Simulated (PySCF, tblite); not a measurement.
# C6H12AsNSi: geometry, infrared bands and NMR shifts

Aim: predict the infrared bands and NMR shifts of C6H12AsNSi (`C=N[C@@H]1C=C[C@@H]([SiH2][AsH2])C1`).

Programs: tblite 0.8.0 and PySCF 2.14.0, with density-fitted response routines of our own. Each step states its level of theory. These are calculated values for one molecule in the gas phase, unless marked as measured. Atoms count from 0, in the outputs and in this text.

## (1) Starting geometry

21 atoms, charge 0, multiplicity 1; geometry from: force field or distance geometry start.

Bonds of the start (Å): C0–N1 1.29, N1–C2 1.46, C2–C3 1.49, C3–C4 1.31, C4–C5 1.49, C5–Si6 1.88, Si6–As7 2.33, C5–C8 1.53, C8–C2 1.54, C0–H9 1.10, C0–H10 1.08, C2–H11 1.11, C3–H12 1.09, C4–H13 1.09, C5–H14 1.11, Si6–H15 1.46, Si6–H16 1.47, As7–H17 1.55, As7–H18 1.56, C8–H19 1.11, C8–H20 1.10.

## (2) Optimising the geometry with GFN2-xTB

Job settings and geometry (Å):

```
{"job": {"kind": "relax", "xc": "GFN2-xTB", "basis": "xTB"}, "charge": 0, "multiplicity": 1}
C     -3.430200    -0.916300    -0.041400
N     -2.692700     0.130100    -0.153500
C     -1.273100     0.095700     0.204400
C     -0.725200     1.484100     0.145800
C      0.352100     1.555700    -0.600000
C      0.704800     0.251900    -1.228100
Si     2.367700    -0.335000    -0.563600
As     2.272700    -0.560100     1.753500
C     -0.446700    -0.680300    -0.835800
H     -4.490900    -0.848600    -0.306400
H     -3.044200    -1.862700     0.311800
H     -1.140100    -0.319500     1.225000
H     -1.127500     2.317300     0.725800
H      0.925300     2.471900    -0.744600
H      0.772400     0.371100    -2.327100
H      2.697000    -1.635700    -1.150800
H      3.407700     0.645100    -0.903900
H      2.203200     0.978900     1.951000
H      3.824700    -0.592300     1.873500
H     -1.053400    -0.893000    -1.738100
H     -0.112700    -1.641300    -0.411600
```

Run with:

```bash
OMP_NUM_THREADS=1 python probes_run.py task.json out
```

One launch serves the whole session: the jobs run in the order shown.

The program printed:

```text
step      E/eV     max force
  0    -705.36108    2.325
  1    -705.43360    2.246
  2    -705.49143    0.478
  3    -705.51509    0.347
  4    -705.53448    0.499
  5    -705.54281    0.399
  6    -705.55131    0.266
  7    -705.55753    0.207
  8    -705.55976    0.129
  9    -705.56221    0.137
 10    -705.56405    0.153
 11    -705.56565    0.127
 12    -705.56691    0.092
 13    -705.56833    0.106
 14    -705.56997    0.151
 15    -705.57166    0.133
 16    -705.57313    0.078
 17    -705.57444    0.077
 18    -705.57564    0.100
 19    -705.57668    0.090
 20    -705.57747    0.071
 21    -705.57818    0.081
 22    -705.57910    0.101
 23    -705.58045    0.131
 24    -705.58214    0.122
 25    -705.58383    0.104
 26    -705.58542    0.100
 27    -705.58707    0.141
 28    -705.58899    0.152
 29    -705.59102    0.113
 30    -705.59279    0.091
 31    -705.59452    0.105
 32    -705.59676    0.147
 33    -705.59982    0.140
 34    -705.60339    0.144
 35    -705.60648    0.110
 36    -705.60861    0.109
 37    -705.61028    0.097
 38    -705.61217    0.105
 39    -705.61455    0.141
 40    -705.61685    0.154
 41    -705.61936    0.204
 42    -705.62154    0.129
 43    -705.62443    0.158
 44    -705.62647    0.202
 45    -705.63076    0.265
 46    -705.63494    0.209
 47    -705.63923    0.170
 48    -705.64208    0.361
 49    -705.64503    0.254
 50    -705.64963    0.139
 51    -705.65631    0.139
 52    -705.66083    0.149
 53    -705.66568    0.229
 54    -705.66969    0.152
 55    -705.67412    0.171
 56    -705.67755    0.140
 57    -705.68038    0.163
 58    -705.68339    0.122
 59    -705.68640    0.143
 60    -705.68947    0.127
 61    -705.69244    0.130
 62    -705.69464    0.096
 63    -705.69600    0.097
 64    -705.69702    0.069
 65    -705.69808    0.093
 66    -705.69931    0.111
 67    -705.70075    0.093
 68    -705.70237    0.082
 69    -705.70365    0.095
 70    -705.70471    0.066
 71    -705.70564    0.054
 72    -705.70656    0.064
 73    -705.70749    0.067
 74    -705.70842    0.108
 75    -705.70919    0.104
 76    -705.70987    0.057
 77    -705.71052    0.058
 78    -705.71121    0.059
 79    -705.71184    0.056
 80    -705.71236    0.048
 81    -705.71271    0.038
 82    -705.71297    0.035
 83    -705.71320    0.030
 84    -705.71341    0.034
 85    -705.71361    0.033
 86    -705.71383    0.035
 87    -705.71409    0.037
 88    -705.71439    0.038
 89    -705.71470    0.045
 90    -705.71503    0.046
 91    -705.71541    0.060
 92    -705.71584    0.051
 93    -705.71639    0.068
 94    -705.71707    0.080
 95    -705.71791    0.076
 96    -705.71872    0.062
 97    -705.71944    0.057
 98    -705.72004    0.065
 99    -705.72067    0.078
100    -705.72130    0.079
101    -705.72194    0.063
102    -705.72244    0.053
103    -705.72293    0.068
104    -705.72343    0.068
105    -705.72391    0.048
106    -705.72415    0.030
107    -705.72427    0.025
108    -705.72437    0.035
109    -705.72450    0.036
110    -705.72462    0.030
111    -705.72470    0.024
112    -705.72474    0.015
113    -705.72478    0.014
114    -705.72481    0.015
115    -705.72485    0.016
116    -705.72488    0.013
117    -705.72492    0.017
118    -705.72495    0.017
119    -705.72498    0.015
120    -705.72501    0.020
121    -705.72504    0.020
122    -705.72506    0.014
123    -705.72509    0.011
124    -705.72511    0.011
125    -705.72514    0.012
126    -705.72517    0.012
127    -705.72520    0.014
128    -705.72524    0.015
129    -705.72528    0.013
130    -705.72532    0.015
131    -705.72536    0.014
132    -705.72540    0.016
133    -705.72544    0.016
134    -705.72548    0.013
135    -705.72552    0.014
136    -705.72557    0.021
137    -705.72563    0.025
138    -705.72573    0.030
139    -705.72584    0.024
140    -705.72594    0.020
141    -705.72601    0.018
142    -705.72606    0.017
143    -705.72611    0.019
144    -705.72615    0.014
145    -705.72618    0.015
146    -705.72620    0.016
147    -705.72622    0.014
148    -705.72624    0.011
149    -705.72626    0.008
```

Step by step: (not every step is listed)

| step | energy from step 0 (eV) | largest force (eV/Å) |
| --- | --- | --- |
| 0 | 0.0000 | 2.3249 |
| 1 | -0.0725 | 2.2456 |
| 2 | -0.1304 | 0.4777 |
| 3 | -0.1540 | 0.3473 |
| 4 | -0.1734 | 0.4993 |
| 5 | -0.1817 | 0.3992 |
| 6 | -0.1902 | 0.2659 |
| 7 | -0.1965 | 0.2071 |
| 8 | -0.1987 | 0.1293 |
| 21 | -0.2171 | 0.0810 |
| 34 | -0.2423 | 0.1441 |
| 47 | -0.2781 | 0.1697 |
| 60 | -0.3284 | 0.1271 |
| 73 | -0.3464 | 0.0668 |
| 86 | -0.3528 | 0.0353 |
| 99 | -0.3596 | 0.0783 |
| 112 | -0.3637 | 0.0148 |
| 125 | -0.3641 | 0.0122 |
| 138 | -0.3646 | 0.0296 |
| 144 | -0.3651 | 0.0141 |
| 145 | -0.3651 | 0.0153 |
| 146 | -0.3651 | 0.0155 |
| 147 | -0.3651 | 0.0145 |
| 148 | -0.3652 | 0.0110 |
| 149 | -0.3652 | 0.0083 |

Distances of close pairs at the start and the end, largest changes first:

| bond | before (Å) | after (Å) | change (Å) |
| --- | --- | --- | --- |
| As7–H18 | 1.557 | 1.501 | -0.056 |
| As7–H17 | 1.553 | 1.498 | -0.055 |
| N1–C2 | 1.464 | 1.425 | -0.039 |
| C5–Si6 | 1.884 | 1.922 | +0.038 |
| C0–N1 | 1.285 | 1.249 | -0.036 |
| C0–H10 | 1.081 | 1.098 | +0.017 |
| C5–H14 | 1.108 | 1.091 | -0.016 |
| C3–H12 | 1.092 | 1.076 | -0.016 |

The next job starts from the end point, and lists it.

## (3) Harmonic vibrations with GFN2-xTB

Job settings and geometry (Å):

```
{"job": {"kind": "ir", "xc": "GFN2-xTB", "basis": "xTB"}, "charge": 0, "multiplicity": 1}
C     -3.265892    -0.766361     0.571240
N     -2.538049    -0.220282    -0.284843
C     -1.139458    -0.065082    -0.060008
C     -0.733842     1.388006    -0.043326
C      0.335163     1.600384    -0.795324
C      0.849248     0.349569    -1.416174
Si     2.405988    -0.255439    -0.464900
As     1.761709    -0.875700     1.673757
C     -0.324644    -0.623821    -1.241216
H     -4.322866    -0.859608     0.369794
H     -2.899411    -1.165701     1.526652
H     -0.831318    -0.544203     0.903867
H     -1.283217     2.111855     0.532773
H      0.831701     2.546770    -0.932163
H      1.098464     0.496666    -2.468300
H      2.929616    -1.417216    -1.209353
H      3.420134     0.807417    -0.570683
H      1.508346     0.541580     2.086957
H      3.164683    -0.767770     2.195110
H     -0.966559    -0.609724    -2.124424
H     -0.008715    -1.654395    -1.063339
```

The program printed:

```text
mode    cm-1     km/mol
  1      47.1      0.74
  2      58.2      1.06
  3      80.1      3.51
  4      92.7      0.92
  5     155.8      1.94
  6     181.2      0.49
  7     219.3      3.34
  8     316.5      3.79
  9     339.8      2.68
 10     366.5      6.65
 11     401.6     42.19
 12     436.2     10.04
 13     470.1      5.63
 14     577.6     15.52
 15     617.4    119.85
 16     628.3     19.56
 17     646.7     46.94
 18     677.3      1.63
 19     712.0     24.44
 20     724.3    213.41
 21     761.1     15.83
 22     789.8      5.51
 23     794.8    261.21
 24     865.9      0.43
 25     903.4     13.23
 26     975.3     32.99
 27     983.9      5.36
 28    1004.2      5.27
 29    1012.1    151.91
 30    1044.2      3.37
 31    1072.2      1.91
 32    1089.0      3.26
 33    1109.9      2.53
 34    1132.9      7.03
 35    1166.9     49.40
 36    1188.0     20.86
 37    1236.7     18.41
 38    1244.0      1.48
 39    1268.7      6.98
 40    1287.9     25.69
 41    1325.7      1.22
 42    1420.1      2.74
 43    1476.2      3.70
 44    1672.8      8.54
 45    1756.6     19.97
 46    1920.8    752.79
 47    1938.4    497.79
 48    2146.4    413.21
 49    2169.5    302.38
 50    2612.6    199.90
 51    2842.8    104.12
 52    2950.3     48.03
 53    2951.1     42.99
 54    2981.3     30.53
 55    3074.3     38.49
 56    3099.8     23.36
 57    3123.3     38.53
```

The strongest bands and the atoms that carry them (share of the mass-weighted mode):

| cm⁻¹ | km/mol | atoms |
| --- | --- | --- |
| 724 | 213.4 | C5 18 %, H15 17 %, Si6 13 %, H16 11 % |
| 795 | 261.2 | H15 46 %, H16 45 % |
| 1012 | 151.9 | H17 49 %, H18 48 % |
| 1921 | 752.8 | H18 98 % |
| 1938 | 497.8 | H17 98 % |
| 2146 | 413.2 | H15 94 % |
| 2170 | 302.4 | H16 94 % |
| 2613 | 199.9 | H11 94 % |

## (4) NMR shieldings: PBE0/pcSseg-1

Same as in step 3 but for these lines:

```diff
@@ -1,2 +1,2 @@
-{"job": {"kind": "ir", "xc": "GFN2-xTB", "basis": "xTB"}, "charge": 0, "multiplicity": 1}
+{"job": {"kind": "nmr", "xc": "PBE0", "basis": "pcSseg-1"}, "charge": 0, "multiplicity": 1}
 C     -3.265892    -0.766361     0.571240
```

With the program's defaults for keys left out, this is: GIAO PBE0/pcSseg-1 NMR shielding, non-relativistic, gas phase.

The program printed:

```text
coarse grid: 79608 points
cycle   1  E = -2814.8491256221  dE =  3.530e-01  |g| = 7.749e-01  |ddm| = 4.282e+00
cycle   2  E = -2814.8152668931  dE =  3.386e-02  |g| = 7.235e-01  |ddm| = 1.009e+00
cycle   3  E = -2814.8926341079  dE = -7.737e-02  |g| = 2.577e-01  |ddm| = 7.988e-01
cycle   4  E = -2814.9068707384  dE = -1.424e-02  |g| = 7.463e-02  |ddm| = 2.320e-01
cycle   5  E = -2814.9078683323  dE = -9.976e-04  |g| = 1.759e-02  |ddm| = 6.452e-02
cycle   6  E = -2814.9079418717  dE = -7.354e-05  |g| = 5.457e-03  |ddm| = 2.232e-02
cycle   7  E = -2814.9079485910  dE = -6.719e-06  |g| = 1.807e-03  |ddm| = 6.589e-03
final grid: 167704 points
cycle   8  E = -2814.9078997362  dE =  1.258e-06  |g| = 2.945e-03  |ddm| = 5.131e-03
cycle   9  E = -2814.9078954139  dE =  4.322e-06  |g| = 5.080e-03  |ddm| = 6.836e-03
cycle  10  E = -2814.9079018924  dE = -6.479e-06  |g| = 3.121e-04  |ddm| = 4.411e-03
cycle  11  E = -2814.9079019182  dE = -2.577e-08  |g| = 5.350e-05  |ddm| = 3.575e-04
cycle  12  E = -2814.9079019187  dE = -5.125e-10  |g| = 1.855e-05  |ddm| = 5.665e-05
converged SCF energy = -2814.9079019187

GIAO shielding tensors (ppm)
atom      isotropic    diamagn.    paramagn.     s11        s22        s33       span
  0 C       32.698     253.860    -221.163    -64.159     46.258    115.995    180.154
  1 N     -154.163     326.836    -480.999   -518.884   -174.317    230.712    749.596
  2 C      103.405     248.628    -145.223     87.088     91.028    132.098     45.010
  3 C       46.224     253.948    -207.724    -58.524     69.442    127.754    186.277
  4 C       44.223     256.314    -212.091    -60.300     50.920    142.050    202.350
  5 C      151.166     253.115    -101.949    133.161    150.983    169.353     36.192
  6 Si     389.265     879.660    -490.394    338.718    396.388    432.691     93.973
  7 As    2051.756    2878.299    -826.543   1936.487   1995.524   2223.257    286.769
  8 C      146.540     246.517     -99.976    116.286    154.487    168.848     52.563
  9 H       24.539      27.396      -2.856     22.779     24.022     26.816      4.037
 10 H       23.939      31.157      -7.217     21.272     23.740     26.807      5.535
 11 H       27.063      33.418      -6.355     22.899     27.187     31.104      8.205
 12 H       26.142      32.768      -6.626     25.076     25.633     27.718      2.642
 13 H       25.621      32.425      -6.805     24.039     25.923     26.900      2.861
 14 H       28.964      31.159      -2.194     24.845     26.243     35.805     10.960
 15 H       27.210      28.714      -1.504     23.304     24.860     33.467     10.163
 16 H       27.130      28.789      -1.659     22.522     25.218     33.650     11.128
 17 H       30.016      30.404      -0.388     21.480     26.657     41.910     20.430
 18 H       30.157      28.509       1.648     21.963     23.698     44.810     22.847
 19 H       28.968      31.076      -2.108     23.832     26.898     36.173     12.341
 20 H       29.583      31.695      -2.112     26.384     29.088     33.278      6.894
```

Wall time 2 min (1 thread of Arm Neoverse N1, shared host); peak memory 1.1 GiB.

The references, computed at this level on geometries of the same kind, shield at (ppm): ¹H TMS 31.72, ¹³C TMS 186.9, ²⁹Si TMS 349.2, ¹⁵N NH3 267.7, ⁷⁵As AsH3 1989. Their shielding less the atom's gives the shift. The references are single molecules in the gas phase, so shifts against H2O, NH3, PH3, H3PO4 or CFCl3 are not on the usual liquid scales and can be off by tens of ppm. Shifts against hydride references such as AlH4− lie on their own scale. Atoms listed in one row are averaged.

| atoms | environment | σ (ppm) | δ (ppm) |
| --- | --- | --- | --- |
| C0 | C=N carbon | 32.7 | 154.2 |
| C4 | alkene CH | 44.2 | 142.7 |
| C3 | alkene CH | 46.2 | 140.7 |
| C2 | allylic sp3 CH bonded to N | 103.4 | 83.5 |
| C8 | sp3 CH2 in a ring | 146.5 | 40.4 |
| C5 | allylic sp3 CH bonded to Si | 151.2 | 35.8 |
| H10 | hydrogen on a C=N carbon | 23.94 | 7.78 |
| H9 | hydrogen on a C=N carbon | 24.54 | 7.18 |
| H13 | hydrogen on an alkene CH | 25.62 | 6.10 |
| H12 | hydrogen on an alkene CH | 26.14 | 5.57 |
| H11 | hydrogen on an allylic sp3 CH bonded to N | 27.06 | 4.65 |
| H16 | hydrogen on a silicon bonded to C, As | 27.13 | 4.59 |
| H15 | hydrogen on a silicon bonded to C, As | 27.21 | 4.51 |
| H14 | hydrogen on an allylic sp3 CH bonded to Si | 28.96 | 2.75 |
| H19 | hydrogen on an sp3 CH2 in a ring | 28.97 | 2.75 |
| H20 | hydrogen on an sp3 CH2 in a ring | 29.58 | 2.13 |
| H17, H18 | hydrogen on an arsenic bonded to Si | 30.09 | 1.63 |
| N1 | imine nitrogen | -154.2 | 421.9 |
| Si6 | silicon bonded to C, As, 2 H | 389.3 | -40.1 |
| As7 | arsenic bonded to Si, 2 H | 2052 | -63 |

The run also stored atomic charges by several schemes (e):

| atoms | Mulliken | IAO | Hirshfeld | ESP fit |
| --- | --- | --- | --- | --- |
| C0 | 0.01 | -0.13 | 0.00 | 0.13 |
| N1 | -0.35 | -0.25 | -0.14 | -0.62 |
| C2 | -0.15 | -0.01 | 0.01 | 0.76 |
| C3 | -0.02 | -0.17 | -0.06 | -0.38 |
| C4 | -0.09 | -0.15 | -0.05 | -0.21 |
| C5 | -0.50 | -0.37 | -0.11 | -0.05 |
| Si6 | 0.58 | 0.54 | 0.26 | 0.28 |
| As7 | -0.38 | -0.05 | 0.05 | -0.22 |
| C8 | -0.09 | -0.26 | -0.07 | -0.42 |

Mayer bond orders: C0–N1 1.97, N1–C2 0.95, C2–C3 0.99, C3–C4 1.84, C4–C5 1.02, C5–Si6 0.85, Si6–As7 0.94, C5–C8 1.01, C8–C2 0.99.

Ring of atoms C2, C3, C4, C5, C8: NICS(0) -2.5, NICS(1) -3.1, NICS(1)zz -7.4 ppm (means of both faces).

The two faces differ (NICS(1)zz -10.6 and -4.3 ppm).

## (5) What came out

```
                                                              quantity                                                                 value
                             strongest single infrared mode (GFN2-xTB)                                                 1921 cm⁻¹, 753 km/mol
                                          zero-point energy (GFN2-xTB)                                                         97.4 kcal/mol
                                ¹³C shifts against TMS (PBE0/pcSseg-1)                             154.2, 142.7, 140.7, 83.5, 40.4, 35.8 ppm
¹H shifts against TMS (PBE0/pcSseg-1, means over atoms taken as alike)  7.78, 7.18, 6.10, 5.57, 4.65, 4.59, 4.51, 2.75, 2.75, 2.13, 1.63 ppm
                                ¹⁵N shifts against NH3 (PBE0/pcSseg-1)                                                             421.9 ppm
                               ²⁹Si shifts against TMS (PBE0/pcSseg-1)                                                             -40.1 ppm
                              ⁷⁵As shifts against AsH3 (PBE0/pcSseg-1)                                                               -63 ppm
```

In words: The optimisation took 149 steps and gained 0.365 eV; among the close pairs (by a distance rule), As7–H18 changed most, from 1.557 to 1.501 Å. No mode is imaginary among the 57: a minimum at this level. The strongest single mode, at 1921 cm⁻¹, moves mainly H18. GFN2-xTB is a fitted tight-binding method: band positions and strengths are rough. Its intensities can rank the bands wrongly. At PBE0/pcSseg-1: The widest tensor belongs to N1: span 750 ppm, with a paramagnetic part of -481 ppm. Spin-orbit coupling is left out, which matters for shieldings and couplings at and beside the heavy atoms.
